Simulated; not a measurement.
**Pt, 8 atoms: phonons on a GPU**

The task is the phonons of Pt in a cell of 8 atoms at the typed geometry. How long does it take, and what comes out?

Program: an electronic-structure code early development. Level of theory: run time, phonons, PBE, PAW. These are calculated values, not measurements.

### 1 The structure to begin with

Symmetry: P1, No. 1, triclinic system. The conventional cell has a = 3.970 Å, b = 3.970 Å, c = 7.940 Å, α = 90.00°, β = 90.00°, γ = 90.00°. Around Pt (site symmetry 1) lie 12 Pt at 2.77 to 2.89 Å. Pt (site symmetry 1) has 12 Pt at 2.72 to 2.90 Å as nearest neighbours. Around Pt (site symmetry 1) lie 12 Pt at 2.75 to 2.87 Å. Pt (site symmetry 1) is surrounded by 12 Pt at 2.72 to 2.89 Å. Around Pt (site symmetry 1) lie 12 Pt at 2.72 to 2.87 Å. Around Pt (site symmetry 1) lie 12 Pt at 2.73 to 2.89 Å. Pt (site symmetry 1) is surrounded by 12 Pt at 2.71 to 2.91 Å.

The atoms stand a little off the sites of a more symmetric structure (Fm-3m at a tolerance of 0.3 Å), so results at this geometry aren't those of that ideal crystal.

Structure file:

```
Pt
1.0
     7.94000    0.00000    0.00000
     0.00000    3.97000    0.00000
     0.00000    0.00000    3.97000
Pt
8
Direct
  0.99634 0.00684 0.99781
  0.00354 0.50768 0.50646
  0.24870 0.01573 0.49171
  0.26022 0.50368 0.99916
  0.50181 0.98788 0.99693
  0.50347 0.50276 0.50236
  0.74699 0.00895 0.50898
  0.75379 0.50682 0.97429
```

### 2 Running it

input.yaml reads:

```yaml
crystal:
  lattice:
    - [7.9400000000, 0.0000000000, 0.0000000000]
    - [0.0000000000, 3.9700000000, 0.0000000000]
    - [0.0000000000, 0.0000000000, 3.9700000000]
  atoms:
    - { symbol: Pt, position: [-0.003659001592, 0.006838264356, -0.002187771852] }
    - { symbol: Pt, position: [0.003538623511, 0.507677232775, 0.506455498205] }
    - { symbol: Pt, position: [0.248704917361, 0.015733574220, 0.491714604277] }
    - { symbol: Pt, position: [0.260220362876, 0.503679164984, -0.000839674285] }
    - { symbol: Pt, position: [0.501808484629, -0.012122185092, -0.003070132892] }
    - { symbol: Pt, position: [0.503466032608, 0.502758402925, 0.502356847336] }
    - { symbol: Pt, position: [0.746989634852, 0.008949871038, 0.508983110092] }
    - { symbol: Pt, position: [0.753786907077, 0.506819159839, -0.025705208542] }
kpoints:
  mp_grid: { grid: [2, 4, 4], shift: [0, 0, 0] }
hamiltonian:
  xc: pbe
  dispersion: none
  pseudopotentials: { kind: paw }
magnetization: { spin_polarized: false }
scf:
  occupations: { method: fermi_dirac, width: 0.1 eV }
phonons:
  method: dfpt
  qpoints: [[0, 0, 0], [0.5, 0, 0]]
```

Command:

```console
dft run input --backend cuda --devices 0,1 --threads 32 --events-out ev
```

The file ev holds the program's event stream: a line an event, wall_s in seconds from launch. This is an excerpt: events on set-up of hardware, phases and memory, routine notices, empty fields, the tables of k points, levels and occupations and some bookkeeping fields are left out, and numbers are rounded. The stream was stored slimmed: long arrays are kept only as their count, sum of squares and largest size, and of events that repeat many times not all were kept.

ev:

```text
{"event":"step_started","wall_s":0.001,"data":{"kind":"phonons"}}
{"event":"scf_started","wall_s":0.448,"data":{"index":0,"role":"production"}}
{"event":"scf_iter","wall_s":0.792,"data":{"iter":1,"output_side_evaluated":false,"harris_foulkes_ev":-100200.281128,"e_count_term_ev":0.0,"delta":0.08567,"dr2_ev":9.075411,"dr2_onsite_ev":0.06212,"dr2_onsite_gated":true,"dr2_pauli_tau_gated":false,"ethr_ev":0.1,"mixer_reset":false}}
{"event":"scf_iter","wall_s":0.875,"data":{"iter":2,"output_side_evaluated":false,"harris_foulkes_ev":-100198.265687,"e_count_term_ev":0.0,"abs_delta_harris_foulkes_plus_count_term_ev":2.015441,"delta":0.04659,"dr2_ev":2.650345,"dr2_onsite_ev":0.01281,"dr2_onsite_gated":true,"dr2_pauli_tau_gated":false,"band_drift_ev":0.85563,"ethr_ev":0.006302,"mixer_reset":false}}
{"event":"scf_iter","wall_s":1.032,"data":{"iter":3,"output_side_evaluated":false,"harris_foulkes_ev":-100197.521273,"e_count_term_ev":0.0,"abs_delta_harris_foulkes_plus_count_term_ev":0.744415,"delta":0.006793,"dr2_ev":0.0264,"dr2_onsite_ev":0.0006438,"dr2_onsite_gated":true,"dr2_pauli_tau_gated":false,"band_drift_ev":0.900301,"ethr_ev":1.76e-05,"mixer_reset":false,"period2_ratio":1.96807}}
{"event":"scf_iter","wall_s":1.108,"data":{"iter":4,"output_side_evaluated":false,"harris_foulkes_ev":-100197.529456,"e_count_term_ev":0.0,"abs_delta_harris_foulkes_plus_count_term_ev":0.008184,"delta":0.00162,"dr2_ev":0.004101,"dr2_onsite_ev":4.68e-05,"dr2_onsite_gated":true,"dr2_pauli_tau_gated":false,"band_drift_ev":0.04218,"ethr_ev":1.76e-05,"mixer_reset":false,"period2_ratio":0.962874}}
{"event":"scf_iter","wall_s":1.186,"data":{"iter":5,"output_side_evaluated":false,"harris_foulkes_ev":-100197.528894,"e_count_term_ev":0.0,"abs_delta_harris_foulkes_plus_count_term_ev":0.0005619,"delta":0.0004645,"dr2_ev":0.0002205,"dr2_onsite_ev":1.852e-06,"dr2_onsite_gated":true,"dr2_pauli_tau_gated":false,"band_drift_ev":0.03548,"ethr_ev":2.848e-06,"mixer_reset":false,"period2_ratio":0.980777}}
{"event":"scf_iter","wall_s":1.247,"data":{"iter":6,"output_side_evaluated":false,"harris_foulkes_ev":-100197.528883,"e_count_term_ev":0.0,"abs_delta_harris_foulkes_plus_count_term_ev":1.182e-05,"delta":6.569e-05,"dr2_ev":1.035e-05,"dr2_onsite_ev":2.914e-08,"dr2_onsite_gated":true,"dr2_pauli_tau_gated":false,"band_drift_ev":0.005512,"ethr_ev":1.531e-07,"mixer_reset":false,"period2_ratio":0.742949}}
{"event":"scf_iter","wall_s":1.300,"data":{"iter":7,"output_side_evaluated":false,"harris_foulkes_ev":-100197.528883,"e_count_term_ev":0.0,"abs_delta_harris_foulkes_plus_count_term_ev":1.215e-07,"delta":1.303e-05,"dr2_ev":6.515e-07,"dr2_onsite_ev":4.249e-09,"dr2_onsite_gated":true,"dr2_pauli_tau_gated":false,"band_drift_ev":0.0003729,"ethr_ev":7.191e-09,"mixer_reset":false,"period2_ratio":1.114229}}
{"event":"scf_iter","wall_s":1.356,"data":{"iter":8,"output_side_evaluated":false,"harris_foulkes_ev":-100197.528883,"e_count_term_ev":0.0,"abs_delta_harris_foulkes_plus_count_term_ev":2.026e-08,"delta":3.717e-06,"dr2_ev":5.951e-08,"dr2_onsite_ev":1.778e-10,"dr2_onsite_gated":true,"dr2_pauli_tau_gated":false,"band_drift_ev":0.0001293,"ethr_ev":4.524e-10,"mixer_reset":false,"period2_ratio":1.145831}}
{"event":"scf_iter","wall_s":1.411,"data":{"iter":9,"output_side_evaluated":false,"harris_foulkes_ev":-100197.528883,"e_count_term_ev":0.0,"abs_delta_harris_foulkes_plus_count_term_ev":2.619e-10,"delta":1.05e-06,"dr2_ev":3.026e-09,"dr2_onsite_ev":2.753e-11,"dr2_onsite_gated":true,"dr2_pauli_tau_gated":false,"band_drift_ev":5.836e-05,"ethr_ev":4.132e-11,"mixer_reset":false,"period2_ratio":0.947208}}
{"event":"scf_iter","wall_s":1.467,"data":{"iter":10,"output_side_evaluated":false,"harris_foulkes_ev":-100197.528883,"e_count_term_ev":0.0,"abs_delta_harris_foulkes_plus_count_term_ev":1.455e-11,"delta":3.543e-07,"dr2_ev":5.132e-10,"dr2_onsite_ev":9.395e-13,"dr2_onsite_gated":true,"dr2_pauli_tau_gated":false,"band_drift_ev":1.044e-05,"ethr_ev":2.101e-12,"mixer_reset":false,"period2_ratio":1.011445}}
{"event":"scf_iter","wall_s":1.515,"data":{"iter":11,"output_side_evaluated":false,"harris_foulkes_ev":-100197.528883,"e_count_term_ev":0.0,"abs_delta_harris_foulkes_plus_count_term_ev":1.455e-11,"delta":1.384e-07,"dr2_ev":5.178e-11,"dr2_onsite_ev":1.021e-13,"dr2_onsite_gated":true,"dr2_pauli_tau_gated":false,"band_drift_ev":5.125e-06,"ethr_ev":1e-12,"mixer_reset":false,"period2_ratio":0.978248}}
{"event":"scf_iter","wall_s":1.954,"data":{"iter":12,"free_energy_ev":-100197.528883,"output_side_evaluated":true,"harris_foulkes_ev":-100197.528883,"e_count_term_ev":0.0,"abs_delta_harris_foulkes_plus_count_term_ev":1.455e-11,"delta":2.221e-08,"dr2_ev":8.407e-13,"dr2_onsite_ev":0.0,"dr2_onsite_gated":true,"dr2_pauli_tau_gated":false,"band_drift_ev":1.676e-06,"ethr_ev":1e-12,"mixer_reset":false}}
{"event":"scf_done","wall_s":1.955,"data":{"n_iterations":12,"n_hpsi":60949,"n_hpsi_bands":7296,"free_energy_ev":-100197.528883,"lagrangian_ev":-100197.528883,"components":{"e_band":-1169.496757,"e_kinetic":4767.413407,"e_local":-11805.500865,"e_nonlocal":1629.096186,"e_hartree":4472.83297,"e_xc":-1856.605809,"e_vxc":-2168.414481,"e_exx":0.0,"e_hubbard":0.0,"e_vhub":0.0,"e_paw":-75869.361566,"e_vpaw":-2537.766011,"e_augmentation_tail":0.009095,"e_vtau":0.0,"e_constraint_dc":0.0,"e_ewald":-21534.929562,"e_disp":0.0,"e_smearing":-0.482739,"e_veff_alias":-2.91e-11,"e_penalty":0.0},"n_electrons":144.0,"fermi_energy_ev":22.17996,"magnetization_mub":0.0,"absolute_magnetization_mub":0.0,"n_hpsi_unsolved_levels":244,"missing_band_search":"none_missing","greatest_one_centre_occupation":{"electrons":0.999919,"limit":2.0,"site":7,"element":"Pt","l":0},"post_processed":false,"stopped_at_budget":false,"ns_held":false,"mixing_algorithm":"MSR1","dielectric_reading":{"verdict":"not_negative","readings":[{"re":0.946789,"abs_im":0.0,"n_memories":7},{"re":0.940284,"abs_im":0.0,"n_memories":7},{"re":0.941583,"abs_im":0.0,"n_memories":7},{"re":0.942147,"abs_im":0.0,"n_memories":7}],"read_at":"this_close"}}}
{"event":"nscf","wall_s":1.999,"data":{"n_k":20,"n_bands":87,"n_guard_bands":0,"n_alloc":20,"k_batch":1}}
{"event":"nscf","wall_s":2.508,"data":{"n_k":40,"n_bands":0,"n_guard_bands":0,"n_alloc":20,"k_batch":1}}
{"event":"phonons/perturbation","wall_s":6.355,"data":{"perturbation":1,"n_perturbations":24,"site":0,"alpha":0,"n_pairs":20}}
{"event":"phonons/zone_centre_finished","wall_s":7.274,"data":{"n_members":24,"site_masses_amu":[195.084,195.084,195.084,195.084,195.084,195.084,195.084,195.084],"asr_residual_pre_ev_ang2":9.036e-05,"asr_row_sums_pre_ev_ang2":{"n":72,"squares":3.355e-08,"largest":9.036e-05},"asr_residual_post_ev_ang2":0.0,"symmetrization_residual_ev_ang2":1.365e-07,"gamma_omega_inv_cm":[-0.0002278,-0.0001896,-5.738e-05,66.782511,69.529885,70.247613,72.466898,97.182509,99.858447,118.079955,119.486572,120.0772,121.190893,122.888115,124.012524,130.505171,133.862077,141.552112,142.613495,143.880715,145.936271,178.55289,179.706901,179.89049],"gamma_fermi_shifts":{"n":24,"first":[{"site":0,"alpha":0,"fermi_shift_closure":"applied","response_density_residual_ev_per_ang2":8.25e-05,"fermi_shift_ev_per_ang":-0.0637},{"site":0,"alpha":1,"fermi_shift_closure":"applied","response_density_residual_ev_per_ang2":2.229e-06,"fermi_shift_ev_per_ang":-0.008199},{"site":0,"alpha":2,"fermi_shift_closure":"applied","response_density_residual_ev_per_ang2":7.465e-06,"fermi_shift_ev_per_ang":-0.02796}]},"convergence_error_corrected":true,"response_density_residual_threshold_ev_per_ang2":0.0004484,"n_averaged_kernel_rows":0,"gamma_omega_obeys_acoustic_sum_rule":true}}
{"event":"phonons/qpoint_finished","wall_s":7.276,"data":{"list":"qpoints","iq":1,"n_q":2,"record":{"q_frac":[0.0,0.0,0.0],"star_multiplicity":1,"omega_inv_cm":[-0.0002278,-0.0001896,-5.743e-05,66.782511,69.529885,70.247613,72.466898,97.182509,99.858447,118.079955,119.486572,120.0772,121.190893,122.888115,124.012524,130.505171,133.862077,141.552112,142.613495,143.880715,145.936271,178.55289,179.706901,179.89049],"hermiticity_residual_rel":2.424e-08,"symmetrization_residual_rel":0.0,"convergence_error_corrected":true},"record_obeys_acoustic_sum_rule":true,"force_constants_at_q":{"obeys_acoustic_sum_rule":false,"re_ev_ang2":{"n":576,"squares":3595.053907,"largest":11.266366},"im_ev_ang2":{"n":576,"squares":0.0,"largest":0.0}}}}
{"event":"phonons/qpoint","wall_s":7.277,"data":{"list":"qpoints","iq":2,"n_q":2,"q_frac":[0.5,0.0,0.0],"n_pairs":20}}
{"event":"nscf","wall_s":7.283,"data":{"n_k":40,"n_bands":0,"n_guard_bands":0,"n_alloc":20,"k_batch":1}}
{"event":"phonons/perturbation","wall_s":7.358,"data":{"perturbation":24,"n_perturbations":24,"site":7,"alpha":2,"n_pairs":20}}
{"event":"phonons/qpoint_finished","wall_s":8.272,"data":{"list":"qpoints","iq":2,"n_q":2,"record":{"q_frac":[0.5,0.0,0.0],"star_multiplicity":1,"omega_inv_cm":[32.872264,33.773995,35.005251,36.198832,73.788051,77.493723,101.214615,104.411905,106.05177,110.322895,114.086848,116.654718,119.685595,123.580036,128.745309,129.298488,130.990962,132.946383,163.034061,167.487123,170.711084,173.04093,175.065764,177.840244],"hermiticity_residual_rel":3.367e-09,"symmetrization_residual_rel":1.725e-13,"charge_response":[{"site":0,"alpha":0,"re_e_per_ang":-0.00368,"im_e_per_ang":-0.15737},{"site":0,"alpha":1,"re_e_per_ang":0.0005799,"im_e_per_ang":-0.000242},{"site":0,"alpha":2,"re_e_per_ang":-0.00303,"im_e_per_ang":-0.0008176},{"site":1,"alpha":0,"re_e_per_ang":0.00135,"im_e_per_ang":-0.157508},{"site":1,"alpha":1,"re_e_per_ang":-0.0009332,"im_e_per_ang":0.0002309},{"site":1,"alpha":2,"re_e_per_ang":0.003631,"im_e_per_ang":0.0009969},{"site":2,"alpha":0,"re_e_per_ang":-0.002668,"im_e_per_ang":-0.15775},{"site":2,"alpha":1,"re_e_per_ang":0.002206,"im_e_per_ang":2.233e-05},{"site":2,"alpha":2,"re_e_per_ang":-0.001757,"im_e_per_ang":-0.0001179},{"site":3,"alpha":0,"re_e_per_ang":0.005384,"im_e_per_ang":-0.157767},{"site":3,"alpha":1,"re_e_per_ang":-0.001175,"im_e_per_ang":-0.0004945},{"site":3,"alpha":2,"re_e_per_ang":0.001168,"im_e_per_ang":-0.0002158},{"site":4,"alpha":0,"re_e_per_ang":-0.0006234,"im_e_per_ang":-0.158595},{"site":4,"alpha":1,"re_e_per_ang":-0.003201,"im_e_per_ang":0.0003121},{"site":4,"alpha":2,"re_e_per_ang":-0.002119,"im_e_per_ang":0.0009789},{"site":5,"alpha":0,"re_e_per_ang":-0.0001551,"im_e_per_ang":-0.158661},{"site":5,"alpha":1,"re_e_per_ang":0.00185,"im_e_per_ang":-0.0002772},{"site":5,"alpha":2,"re_e_per_ang":0.002751,"im_e_per_ang":-0.0009533},{"site":6,"alpha":0,"re_e_per_ang":-0.001458,"im_e_per_ang":-0.158661},{"site":6,"alpha":1,"re_e_per_ang":6.934e-05,"im_e_per_ang":-0.0002462},{"site":6,"alpha":2,"re_e_per_ang":0.008051,"im_e_per_ang":-9.413e-05},{"site":7,"alpha":0,"re_e_per_ang":0.001848,"im_e_per_ang":-0.158931},{"site":7,"alpha":1,"re_e_per_ang":0.0006271,"im_e_per_ang":0.0005153},{"site":7,"alpha":2,"re_e_per_ang":-0.008706,"im_e_per_ang":-0.000121}],"convergence_error_corrected":true},"record_obeys_acoustic_sum_rule":true,"force_constants_at_q":{"obeys_acoustic_sum_rule":false,"re_ev_ang2":{"n":576,"squares":3964.334724,"largest":11.824723},"im_ev_ang2":{"n":576,"squares":0.0,"largest":0.0}}}}
{"event":"phonons/summary","wall_s":8.273,"data":{"n_members":24,"site_masses_amu":[195.084,195.084,195.084,195.084,195.084,195.084,195.084,195.084],"asr_residual_pre_ev_ang2":9.036e-05,"asr_row_sums_pre_ev_ang2":{"n":72,"squares":3.355e-08,"largest":9.036e-05},"asr_residual_post_ev_ang2":0.0,"symmetrization_residual_ev_ang2":1.365e-07,"gamma_omega_inv_cm":[-0.0002278,-0.0001896,-5.738e-05,66.782511,69.529885,70.247613,72.466898,97.182509,99.858447,118.079955,119.486572,120.0772,121.190893,122.888115,124.012524,130.505171,133.862077,141.552112,142.613495,143.880715,145.936271,178.55289,179.706901,179.89049],"gamma_fermi_shifts":{"n":24,"first":[{"site":0,"alpha":0,"fermi_shift_closure":"applied","response_density_residual_ev_per_ang2":8.25e-05,"fermi_shift_ev_per_ang":-0.0637},{"site":0,"alpha":1,"fermi_shift_closure":"applied","response_density_residual_ev_per_ang2":2.229e-06,"fermi_shift_ev_per_ang":-0.008199},{"site":0,"alpha":2,"fermi_shift_closure":"applied","response_density_residual_ev_per_ang2":7.465e-06,"fermi_shift_ev_per_ang":-0.02796}]},"convergence_error_corrected":true,"response_density_residual_threshold_ev_per_ang2":0.0004484,"n_averaged_kernel_rows":0,"qpoints":{"n":2,"first":[{"q_frac":[0.0,0.0,0.0],"star_multiplicity":1,"omega_inv_cm":[-0.0002278,-0.0001896,-5.743e-05,66.782511,69.529885,70.247613,72.466898,97.182509,99.858447,118.079955,119.486572,120.0772,121.190893,122.888115,124.012524,130.505171,133.862077,141.552112,142.613495,143.880715,145.936271,178.55289,179.706901,179.89049],"hermiticity_residual_rel":2.424e-08,"symmetrization_residual_rel":0.0,"convergence_error_corrected":true}]}}}
{"event":"finished","wall_s":8.281,"data":{"n_iterations":12,"converged":true,"free_energy_ev":-100197.528883,"memory":{"peak_rss_gib":3.490906}}}
{"event":"device_alloc_peak","wall_s":8.372,"data":{"alloc_peak_gib":[6.284618,4.91396]}}
{"event":"step_finished","wall_s":8.373,"data":{"kind":"phonons"}}
```

Wall time 9.4 s (2 × NVIDIA GB300 with 32 threads of Arm Neoverse V2 (Grace), host not shared); peak host memory 3.5 GiB. GPU memory at its peak: 6.3, 4.9 GiB.

### 3 What the events give

Residual in the first SCF:

pass, log10 dr2 and a bar:
```
        1        1.0 ##############################
        2        0.4 #############################
        3       -1.6 ########################
        4       -2.4 ######################
        5       -3.7 ###################
        6       -5.0 ################
        7       -6.2 ##############
        8       -7.2 ###########
        9       -8.5 ########
       10       -9.3 ######
       11      -10.3 ####
       12      -12.1
```

Where the time went, from the events:

| stage | seconds | share (%) |
| --- | --- | --- |
| start-up | 0.45 | 5 |
| first SCF | 1.5 | 18 |
| all after it | 6.4 | 77 |

The modes, cm⁻¹, imaginary ones as negative numbers:

- q = (0.000, 0.000, 0.000): 0, 0, 0, 67, 70, 70, 72, 97, 100, 118, 119, 120, 121, 123, 124, 131, 134, 142, 143, 144, 146, 179, 180, 180
- q = (0.500, 0.000, 0.000): 33, 34, 35, 36, 74, 77, 101, 104, 106, 110, 114, 117, 120, 124, 129, 129, 131, 133, 163, 167, 171, 173, 175, 178

### 4 What came out

| quantity | value |
| --- | --- |
| time per pass of the first SCF | 0.13 s |
| electrons solved for (cell of the last SCF) | 144 |
| SCF passes in all | 12 |
| highest frequency | 180 cm⁻¹ |
| imaginary modes (beyond 5i cm⁻¹) | 0 |
| wall time | 9.4 s (2 × NVIDIA GB300 with 32 threads of Arm Neoverse V2 (Grace), host not shared) |

**Reading.** The largest share of the engine's clock (77 %) was the work after the first SCF. No mode at the 2 wave vectors listed is imaginary; the highest lies at 180 cm⁻¹.
